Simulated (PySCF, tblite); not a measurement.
# C7H11BOS: geometry, infrared bands and NMR shifts

Wanted: the infrared bands and NMR shifts of C7H11BOS (`CB(C)Sc1ccc(C)o1`), by calculation.

Computed with tblite 0.8.0 and PySCF 2.14.0, with density-fitted response routines of our own, on a single molecule in the gas phase. Atoms are numbered from 0 throughout.

### 1 The starting structure

21 atoms, charge 0, multiplicity 1; geometry from: force field or distance geometry start.

Bonds of the start (Å): C0–B1 1.59, B1–C2 1.59, B1–S3 1.89, S3–C4 1.80, C4–C5 1.38, C5–C6 1.38, C6–C7 1.39, C7–C8 1.49, C7–O9 1.32, O9–C4 1.31, C0–H10 1.10, C0–H11 1.11, C0–H12 1.12, C2–H13 1.10, C2–H14 1.10, C2–H15 1.12, C5–H16 1.07, C6–H17 1.09, C8–H18 1.11, C8–H19 1.11, C8–H20 1.10.

### 2 Geometry optimisation with GFN2-xTB

Job settings and geometry (Å):

```
{"job": {"kind": "relax", "xc": "GFN2-xTB", "basis": "xTB"}, "charge": 0, "multiplicity": 1}
C     -1.862800     2.013400     0.460400
B     -2.035500     0.730000    -0.460600
C     -2.948600    -0.477200     0.028600
S     -1.085300     0.604600    -2.086200
C      0.328400    -0.159200    -1.277900
C      0.521400    -1.513900    -1.123200
C      1.731900    -1.632100    -0.464600
C      2.194300    -0.339800    -0.270100
C      3.459000     0.034100     0.416600
O      1.327900     0.515800    -0.768900
H     -1.184000     2.737300    -0.022200
H     -1.463300     1.718900     1.450400
H     -2.867400     2.496300     0.612400
H     -2.583300    -0.864400     0.993000
H     -2.942300    -1.281000    -0.724200
H     -4.002100    -0.110100     0.158500
H     -0.129300    -2.310100    -1.431700
H      2.213300    -2.558000    -0.151600
H      3.670600     1.115100     0.247300
H      3.355700    -0.139500     1.512100
H      4.292600    -0.563200     0.025700
```

The run is started by

```
$ OMP_NUM_THREADS=1 python probes_run.py task.json out
```

The driver reads the jobs from task.json and runs them one after another.

Log:

```text
step      E/eV     max force
  0    -792.37741    2.296
  1    -792.56249    0.613
  2    -792.59918    0.413
  3    -792.62128    0.301
  4    -792.62725    0.243
  5    -792.63341    0.158
  6    -792.63813    0.191
  7    -792.64308    0.191
  8    -792.64693    0.164
  9    -792.64971    0.112
 10    -792.65210    0.111
 11    -792.65505    0.178
 12    -792.65868    0.224
 13    -792.66253    0.200
 14    -792.66575    0.153
 15    -792.66809    0.140
 16    -792.67024    0.163
 17    -792.67242    0.157
 18    -792.67382    0.092
 19    -792.67450    0.051
 20    -792.67501    0.075
 21    -792.67573    0.099
 22    -792.67665    0.086
 23    -792.67752    0.061
 24    -792.67812    0.051
 25    -792.67859    0.074
 26    -792.67911    0.078
 27    -792.67964    0.055
 28    -792.68008    0.043
 29    -792.68044    0.048
 30    -792.68084    0.071
 31    -792.68135    0.072
 32    -792.68191    0.054
 33    -792.68239    0.042
 34    -792.68277    0.043
 35    -792.68312    0.040
 36    -792.68348    0.056
 37    -792.68389    0.058
 38    -792.68440    0.058
 39    -792.68510    0.074
 40    -792.68615    0.084
 41    -792.68758    0.106
 42    -792.68921    0.098
 43    -792.69088    0.116
 44    -792.69278    0.128
 45    -792.69527    0.163
 46    -792.69843    0.182
 47    -792.70167    0.140
 48    -792.70406    0.096
 49    -792.70543    0.081
 50    -792.70639    0.098
 51    -792.70722    0.084
 52    -792.70779    0.085
 53    -792.70851    0.070
 54    -792.70926    0.051
 55    -792.70994    0.056
 56    -792.71059    0.047
 57    -792.71119    0.046
 58    -792.71181    0.067
 59    -792.71270    0.088
 60    -792.71404    0.091
 61    -792.71600    0.106
 62    -792.71862    0.116
 63    -792.72224    0.151
 64    -792.72773    0.217
 65    -792.73600    0.289
 66    -792.74725    0.297
 67    -792.75987    0.257
 68    -792.75458    0.502
 69    -792.77522    0.229
 70    -792.78205    0.212
 71    -792.80809    0.331
 72    -792.83358    0.348
 73    -792.85834    0.405
 74    -792.87903    0.440
 75    -792.86827    0.697
 76    -792.91483    0.420
 77    -792.92961    0.289
 78    -792.94981    0.247
 79    -792.97495    0.326
 80    -792.98634    0.287
 81    -793.00444    0.243
 82    -793.00238    0.574
 83    -793.03368    0.331
 84    -793.04143    0.235
 85    -793.05103    0.206
 86    -793.05835    0.340
 87    -793.06549    0.182
 88    -793.07304    0.137
 89    -793.07696    0.176
 90    -793.08315    0.187
 91    -793.08817    0.202
 92    -793.09434    0.182
 93    -793.09990    0.190
 94    -793.10541    0.227
 95    -793.11171    0.236
 96    -793.11829    0.241
 97    -793.12446    0.204
 98    -793.12970    0.187
 99    -793.13421    0.163
100    -793.13772    0.122
101    -793.14034    0.108
102    -793.14253    0.099
103    -793.14557    0.129
104    -793.14977    0.181
105    -793.15474    0.184
106    -793.15810    0.136
107    -793.16047    0.177
108    -793.16333    0.132
109    -793.16559    0.105
110    -793.16779    0.095
111    -793.16937    0.083
112    -793.17101    0.069
113    -793.17228    0.057
114    -793.17303    0.045
115    -793.17343    0.039
116    -793.17373    0.038
117    -793.17396    0.030
118    -793.17414    0.032
119    -793.17425    0.021
120    -793.17431    0.021
121    -793.17440    0.028
122    -793.17456    0.032
123    -793.17484    0.041
124    -793.17519    0.040
125    -793.17550    0.044
126    -793.17572    0.037
127    -793.17588    0.029
128    -793.17605    0.028
129    -793.17623    0.032
130    -793.17644    0.038
131    -793.17665    0.041
132    -793.17687    0.038
133    -793.17713    0.042
134    -793.17746    0.042
135    -793.17788    0.051
136    -793.17841    0.061
137    -793.17898    0.078
138    -793.17955    0.063
139    -793.18020    0.077
140    -793.18123    0.078
141    -793.18265    0.084
142    -793.18409    0.107
143    -793.18596    0.108
144    -793.18760    0.074
145    -793.17260    0.648
146    -793.18922    0.065
147    -793.19002    0.045
148    -793.19154    0.141
149    -793.19214    0.099
150    -793.19303    0.059
151    -793.19364    0.096
152    -793.19466    0.044
153    -793.19510    0.113
154    -793.19593    0.051
155    -793.19628    0.046
156    -793.19677    0.031
157    -793.19707    0.043
158    -793.19739    0.049
159    -793.19763    0.033
160    -793.19777    0.074
161    -793.19800    0.022
162    -793.19811    0.019
163    -793.19822    0.016
164    -793.19825    0.011
165    -793.19830    0.017
166    -793.19833    0.017
167    -793.19837    0.015
168    -793.19842    0.015
169    -793.19846    0.016
170    -793.19851    0.015
171    -793.19856    0.018
172    -793.19862    0.016
173    -793.19869    0.016
174    -793.19875    0.014
175    -793.19880    0.018
176    -793.19885    0.017
177    -793.19890    0.014
178    -793.19893    0.011
179    -793.19896    0.011
180    -793.19898    0.011
181    -793.19901    0.011
182    -793.19905    0.017
183    -793.19910    0.022
184    -793.19918    0.022
185    -793.19930    0.028
186    -793.19947    0.029
187    -793.19969    0.030
188    -793.19992    0.032
189    -793.20011    0.029
190    -793.20023    0.021
191    -793.20032    0.021
192    -793.20038    0.018
193    -793.20043    0.015
194    -793.20048    0.015
195    -793.20055    0.015
196    -793.20061    0.024
197    -793.20068    0.020
198    -793.20075    0.023
199    -793.20083    0.023
200    -793.20091    0.017
201    -793.20101    0.018
202    -793.20110    0.019
203    -793.20121    0.020
204    -793.20135    0.025
205    -793.20153    0.026
206    -793.20166    0.018
207    -793.20173    0.017
208    -793.20177    0.012
209    -793.20179    0.010
```

Step by step: (not every step is listed)

```csv
step,energy from step 0 (eV),largest force (eV/Å)
0,0.0000,2.2961
1,-0.1851,0.6133
2,-0.2218,0.4128
3,-0.2439,0.3006
4,-0.2498,0.2429
5,-0.2560,0.1578
6,-0.2607,0.1914
7,-0.2657,0.1909
8,-0.2695,0.1641
27,-0.3022,0.0551
46,-0.3210,0.1823
65,-0.3586,0.2890
84,-0.6640,0.2349
103,-0.7682,0.1289
122,-0.7971,0.0321
141,-0.8052,0.0841
160,-0.8204,0.0742
179,-0.8216,0.0114
198,-0.8233,0.0230
204,-0.8239,0.0245
205,-0.8241,0.0262
206,-0.8242,0.0184
207,-0.8243,0.0175
208,-0.8244,0.0122
209,-0.8244,0.0101
```

Distances of close pairs at the start and the end, largest changes first:

```csv
bond,before (Å),after (Å),change (Å)
B1–S3,1.887,1.790,-0.097
C4–O9,1.309,1.350,+0.041
S3–C4,1.799,1.760,-0.038
C7–O9,1.316,1.353,+0.037
C2–H15,1.123,1.088,-0.035
C0–H12,1.125,1.090,-0.035
C5–C6,1.383,1.417,+0.034
C8–H18,1.114,1.090,-0.025
```

The next job starts from the end point, and lists it.

### 3 Vibrational analysis with GFN2-xTB

Job settings and geometry (Å):

```
{"job": {"kind": "ir", "xc": "GFN2-xTB", "basis": "xTB"}, "charge": 0, "multiplicity": 1}
C     -3.132341     2.092422    -0.169479
B     -1.894987     1.113741    -0.205401
C     -1.631415     0.063123     0.943268
S     -0.808423     1.232361    -1.622783
C      0.431142     0.026499    -1.293663
C      0.773051    -1.103886    -1.972523
C      1.872971    -1.655295    -1.268978
C      2.124420    -0.819921    -0.221853
C      3.141460    -0.864543     0.860667
O      1.247819     0.210804    -0.234947
H     -3.099646     2.861567    -0.937745
H     -3.225211     2.585163     0.797334
H     -4.057698     1.533456    -0.311703
H     -0.776145     0.368334     1.547077
H     -1.390219    -0.927444     0.556860
H     -2.477631    -0.039889     1.618910
H      0.298147    -1.488011    -2.850931
H      2.404003    -2.552101    -1.514556
H      3.787012     0.011901     0.811863
H      2.657711    -0.871944     1.836671
H      3.747058    -1.759396     0.755821
```

Log:

```text
mode    cm-1     km/mol
  1      27.0      0.93
  2      60.0      0.37
  3      62.5      0.13
  4      75.0      0.20
  5      77.2      0.37
  6     120.7      1.58
  7     194.3      1.22
  8     206.2      0.15
  9     250.5      0.70
 10     273.1      0.60
 11     313.5      1.20
 12     322.7      2.50
 13     361.8      1.51
 14     472.8      0.69
 15     583.0      3.89
 16     589.6      0.44
 17     612.4      2.75
 18     671.5      0.10
 19     756.0      2.05
 20     812.1     13.03
 21     830.9     14.05
 22     832.4      0.42
 23     864.2      1.54
 24     883.4    113.72
 25     921.5      8.63
 26     973.8     11.02
 27     991.8      0.39
 28    1036.5      6.37
 29    1045.3     31.58
 30    1072.2    263.44
 31    1136.4     12.08
 32    1142.7    106.39
 33    1186.8     18.51
 34    1247.4     27.75
 35    1354.7     11.46
 36    1389.2     40.86
 37    1394.8     10.60
 38    1397.3      3.68
 39    1460.4      5.78
 40    1467.9     15.44
 41    1484.8      1.81
 42    1486.7      2.07
 43    1490.0      4.42
 44    1494.6      8.36
 45    1497.9      9.98
 46    1600.8     20.94
 47    2993.9     10.28
 48    2998.0     32.29
 49    3002.6     16.17
 50    3008.7     16.59
 51    3016.7     17.48
 52    3019.0     20.26
 53    3033.7     25.88
 54    3039.1     27.59
 55    3064.0     14.24
 56    3180.6     21.99
 57    3195.5      8.09
```

Which atoms move in the most intense modes:

```csv
cm⁻¹,km/mol,atoms
883,113.7,"B1 23 %, H13 16 %, H12 15 %, H11 11 %"
1045,31.6,"H17 41 %, H16 34 %, O9 13 %"
1072,263.4,"B1 51 %, H15 12 %"
1143,106.4,B1 63 %
1247,27.8,"C7 50 %, O9 13 %, C5 13 %"
1389,40.9,"H12 16 %, H11 16 %, H13 14 %, H14 13 %"
2998,32.3,"H12 71 %, H11 13 %"
3039,27.6,H10 89 %
```

### 4 Shielding tensors: PBE0/pcSseg-1

Settings changed since step 3:

```diff
@@ -1,2 +1,2 @@
-{"job": {"kind": "ir", "xc": "GFN2-xTB", "basis": "xTB"}, "charge": 0, "multiplicity": 1}
+{"job": {"kind": "nmr", "xc": "PBE0", "basis": "pcSseg-1"}, "charge": 0, "multiplicity": 1}
 C     -3.132341     2.092422    -0.169479
```

Level: GIAO PBE0/pcSseg-1 NMR shielding, non-relativistic, gas phase.

Log:

```text
coarse grid: 18224 points
cycle   1  E = -770.8536510420  dE =  1.575e+00  |g| = 6.176e-01  |ddm| = 4.277e+00
cycle   2  E = -770.8243450937  dE =  2.931e-02  |g| = 7.359e-01  |ddm| = 1.003e+00
cycle   3  E = -770.9416862772  dE = -1.173e-01  |g| = 1.050e-01  |ddm| = 5.499e-01
cycle   4  E = -770.9440354208  dE = -2.349e-03  |g| = 3.717e-02  |ddm| = 1.282e-01
cycle   5  E = -770.9443182665  dE = -2.828e-04  |g| = 1.393e-02  |ddm| = 4.203e-02
cycle   6  E = -770.9443609552  dE = -4.269e-05  |g| = 3.987e-03  |ddm| = 1.525e-02
cycle   7  E = -770.9443644064  dE = -3.451e-06  |g| = 1.016e-03  |ddm| = 4.057e-03
final grid: 171712 points
cycle   8  E = -771.0139252701  dE = -3.776e-05  |g| = 1.480e-02  |ddm| = 4.099e-02
cycle   9  E = -771.0138701179  dE =  5.515e-05  |g| = 2.227e-02  |ddm| = 2.687e-02
cycle  10  E = -771.0139699345  dE = -9.982e-05  |g| = 3.218e-03  |ddm| = 1.716e-02
cycle  11  E = -771.0139722650  dE = -2.330e-06  |g| = 3.439e-04  |ddm| = 3.074e-03
cycle  12  E = -771.0139722901  dE = -2.508e-08  |g| = 1.535e-04  |ddm| = 5.041e-04
cycle  13  E = -771.0139722955  dE = -5.447e-09  |g| = 3.519e-05  |ddm| = 1.481e-04
cycle  14  E = -771.0139722958  dE = -3.338e-10  |g| = 1.154e-05  |ddm| = 5.739e-05
converged SCF energy = -771.0139722958

GIAO shielding tensors (ppm)
atom      isotropic    diamagn.    paramagn.     s11        s22        s33       span
  0 C      175.001     250.499     -75.498    155.776    180.811    188.416     32.640
  1 B       23.254     191.424    -168.171    -25.211    -17.455    112.427    137.638
  2 C      175.037     255.693     -80.656    161.289    177.250    186.572     25.283
  3 S      387.638    1058.942    -671.303    230.568    413.244    519.103    288.536
  4 C       37.921     259.733    -221.812    -34.214     63.042     84.934    119.148
  5 C       64.909     256.167    -191.258    -22.100     66.151    150.678    172.778
  6 C       71.579     257.524    -185.945     -9.707     72.282    152.162    161.869
  7 C       27.273     257.738    -230.465    -47.639     32.282     97.175    144.814
  8 C      170.141     244.482     -74.342    158.543    162.126    189.754     31.211
  9 O       11.907     402.029    -390.122   -101.891    -65.690    203.303    305.194
 10 H       30.713      28.885       1.828     26.323     30.250     35.566      9.243
 11 H       30.704      28.959       1.746     26.868     28.858     36.387      9.520
 12 H       30.873      27.943       2.931     27.577     27.992     37.051      9.474
 13 H       30.739      34.477      -3.738     24.802     31.719     35.695     10.894
 14 H       31.318      34.579      -3.261     26.052     33.041     34.860      8.807
 15 H       30.926      31.806      -0.880     26.339     29.344     37.096     10.757
 16 H       25.140      34.026      -8.885     22.614     24.776     28.031      5.417
 17 H       25.402      33.580      -8.178     23.088     26.206     26.912      3.824
 18 H       29.177      26.839       2.338     24.756     27.171     35.605     10.849
 19 H       29.194      29.734      -0.539     24.289     28.146     35.148     10.859
 20 H       29.467      26.660       2.808     24.687     28.392     35.324     10.637
```

Wall time 3.3 min (1 thread of Intel Xeon at 2.50GHz, shared host); peak memory 1.1 GiB.

Shifts follow as δ = σ(reference) − σ, with reference shieldings (ppm) from runs at the same level and on the same kind of geometry: 1H TMS 31.72, 13C TMS 186.9, 17O H2O 336.1, 11B BF3·OEt2 100.1, 33S CS2 504. The references are single molecules in the gas phase, so shifts against H2O, NH3, PH3, H3PO4 or CFCl3 are not on the usual liquid scales and can be off by tens of ppm. Atoms listed in one row are averaged.

```csv
atoms,environment,σ (ppm),δ (ppm),δ scaled to CDCl3
C7,substituted aromatic carbon next to the ring oxygen,27.3,159.7,153.9
C4,aromatic carbon bearing sulfur,37.9,149.0,139.1
C5,aromatic CH,64.9,122.0,117.2
C6,aromatic CH,71.6,115.3,110.7
C8,methyl carbon on an aromatic ring,170.1,16.8,14.5
"C0, C2",methyl carbon bonded to B,175.0,11.9,9.7
H16,hydrogen on an aromatic CH,25.14,6.58,6.31
H17,hydrogen on an aromatic CH,25.40,6.31,6.06
"H18, H19, H20",hydrogen on a methyl carbon on an aromatic ring,29.28,2.44,2.40
"H10, H11, H12, H13, H14, H15",hydrogen on a methyl carbon bonded to B,30.88,0.84,0.90
B1,"boron bonded to 2 C, S",23.3,76.8,–
S3,"sulfur bonded to C, B",388,116,–
O9,aromatic ring oxygen,11.9,324.2,–
```

The scaled column applies a straight-line fit of computed shieldings to shifts measured in CDCl3, with any fitted terms for Cl, Br or S neighbours (root-mean-square error 0.16 ppm for H, 1.9 ppm for C).

Charges from the same density, by scheme (e):

```csv
atoms,Mulliken,IAO,Hirshfeld,ESP fit
"C0, C2",-0.50,-0.57,-0.20,-0.65
B1,0.35,0.15,0.15,0.56
S3,-0.02,0.16,-0.01,-0.27
C4,0.02,0.02,0.03,0.15
C5,-0.09,-0.22,-0.09,-0.14
C6,-0.15,-0.24,-0.10,-0.46
C7,0.04,0.17,0.07,0.43
C8,-0.13,-0.44,-0.12,-0.68
O9,-0.38,-0.24,-0.05,-0.20
```

Mayer bond orders: C0–B1 1.05, B1–C2 1.06, B1–S3 1.17, S3–C4 1.03, C4–C5 1.55, C5–C6 1.26, C6–C7 1.57, C7–C8 1.09, C7–O9 1.05, O9–C4 1.03.

Ring of atoms C4, C5, C6, C7, O9: NICS(0) -10.8, NICS(1) -9.3, NICS(1)zz -23.6 ppm (means of both faces).

Orbitals, density, ELF and potential are computed afterwards from the orbital file.

Frontier orbitals at PBE0/pcSseg-1, with the share of their density that lies nearest to each atom:

```csv
orbital,energy (eV),lies on
HOMO,-6.27,"C4, C7 about 24 % each; C5, C6 about 12 % each; S3 11 %"
LUMO,-0.46,B1 49 %; S3 12 %
```

ELF in a plane through or near 6 of the atoms.

Values, 10 rows by 14 columns:
```
0.00 0.00 0.00 0.00 0.00 0.00 0.00 0.00 0.00 0.00 0.00 0.00 0.00 0.00
0.00 0.00 0.00 0.00 0.00 0.00 0.00 0.00 0.00 0.00 0.00 0.00 0.00 0.00
0.00 0.00 0.00 0.03 0.56 0.10 0.00 0.00 0.00 0.00 0.00 0.00 0.00 0.00
0.00 0.00 0.12 0.30 0.93 0.39 0.00 0.35 0.76 0.02 0.13 0.95 0.05 0.00
0.00 0.00 0.88 0.86 0.66 0.26 0.86 0.03 0.25 0.31 0.67 0.98 0.18 0.00
0.00 0.00 0.03 0.04 0.61 0.53 0.77 0.23 0.61 0.21 0.67 0.60 0.12 0.00
0.00 0.00 0.00 0.18 0.70 0.44 0.76 0.77 0.39 0.65 0.07 0.17 0.03 0.00
0.00 0.00 0.00 0.04 0.18 0.52 0.51 0.04 0.85 0.68 0.01 0.00 0.00 0.00
0.00 0.00 0.00 0.00 0.00 0.05 0.19 0.00 0.02 0.00 0.00 0.00 0.00 0.00
0.00 0.00 0.00 0.00 0.00 0.00 0.00 0.00 0.00 0.00 0.00 0.00 0.00 0.00
```
The map spans 13.8 Å across and 11.0 Å up, centred on the molecule. Atoms in the plane (x, y in Å): C0 (3.7, 0.0), B1 (2.2, -0.1), C4 (-0.4, -1.1), C7 (-2.3, 0.0), C8 (-3.2, 1.2), H11 (4.1, 1.0).

On the surface of density 0.002 e/bohr³ the electrostatic potential runs from -0.83 V near O9 to 0.93 V near H17.

### 5 Outcome

| quantity | value |
| --- | --- |
| strongest single infrared mode (GFN2-xTB) | 1072 cm⁻¹, 263 km/mol |
| zero-point energy (GFN2-xTB) | 103.0 kcal/mol |
| 13C shifts against TMS (PBE0/pcSseg-1, means over atoms taken as alike) | 159.7, 149.0, 122.0, 115.3, 16.8, 11.9 ppm |
| 1H shifts against TMS (PBE0/pcSseg-1, means over atoms taken as alike) | 6.58, 6.31, 2.44, 0.84 ppm |
| 11B shifts against BF3·OEt2 (PBE0/pcSseg-1) | 76.8 ppm |
| 33S shifts against CS2 (PBE0/pcSseg-1) | 116 ppm |
| 17O shifts against H2O (PBE0/pcSseg-1) | 324.2 ppm |
| surface potential, least and greatest | -0.83 V and 0.93 V |

**Reading.** The optimisation took 209 steps and gained 0.824 eV; among the close pairs (by a distance rule), B1–S3 changed most, from 1.887 to 1.790 Å. All 57 modes are real, so the xTB geometry is a minimum. The strongest single mode, at 1072 cm⁻¹, moves mainly B1. GFN2-xTB is a fitted tight-binding method: band positions and strengths are rough. Its intensities can rank the bands wrongly. At PBE0/pcSseg-1: The largest span, 305 ppm, is at O9, where the paramagnetic term is -390 ppm. NICS(1)zz of -24 ppm above the planar ring from C4 marks a diatropic (aromatic) ring current. By nearest atom (PBE0/pcSseg-1), the HOMO sits on C4, C7 about 24 % each; C5, C6 about 12 % each and the LUMO on B1 49 %; S3 12 %.
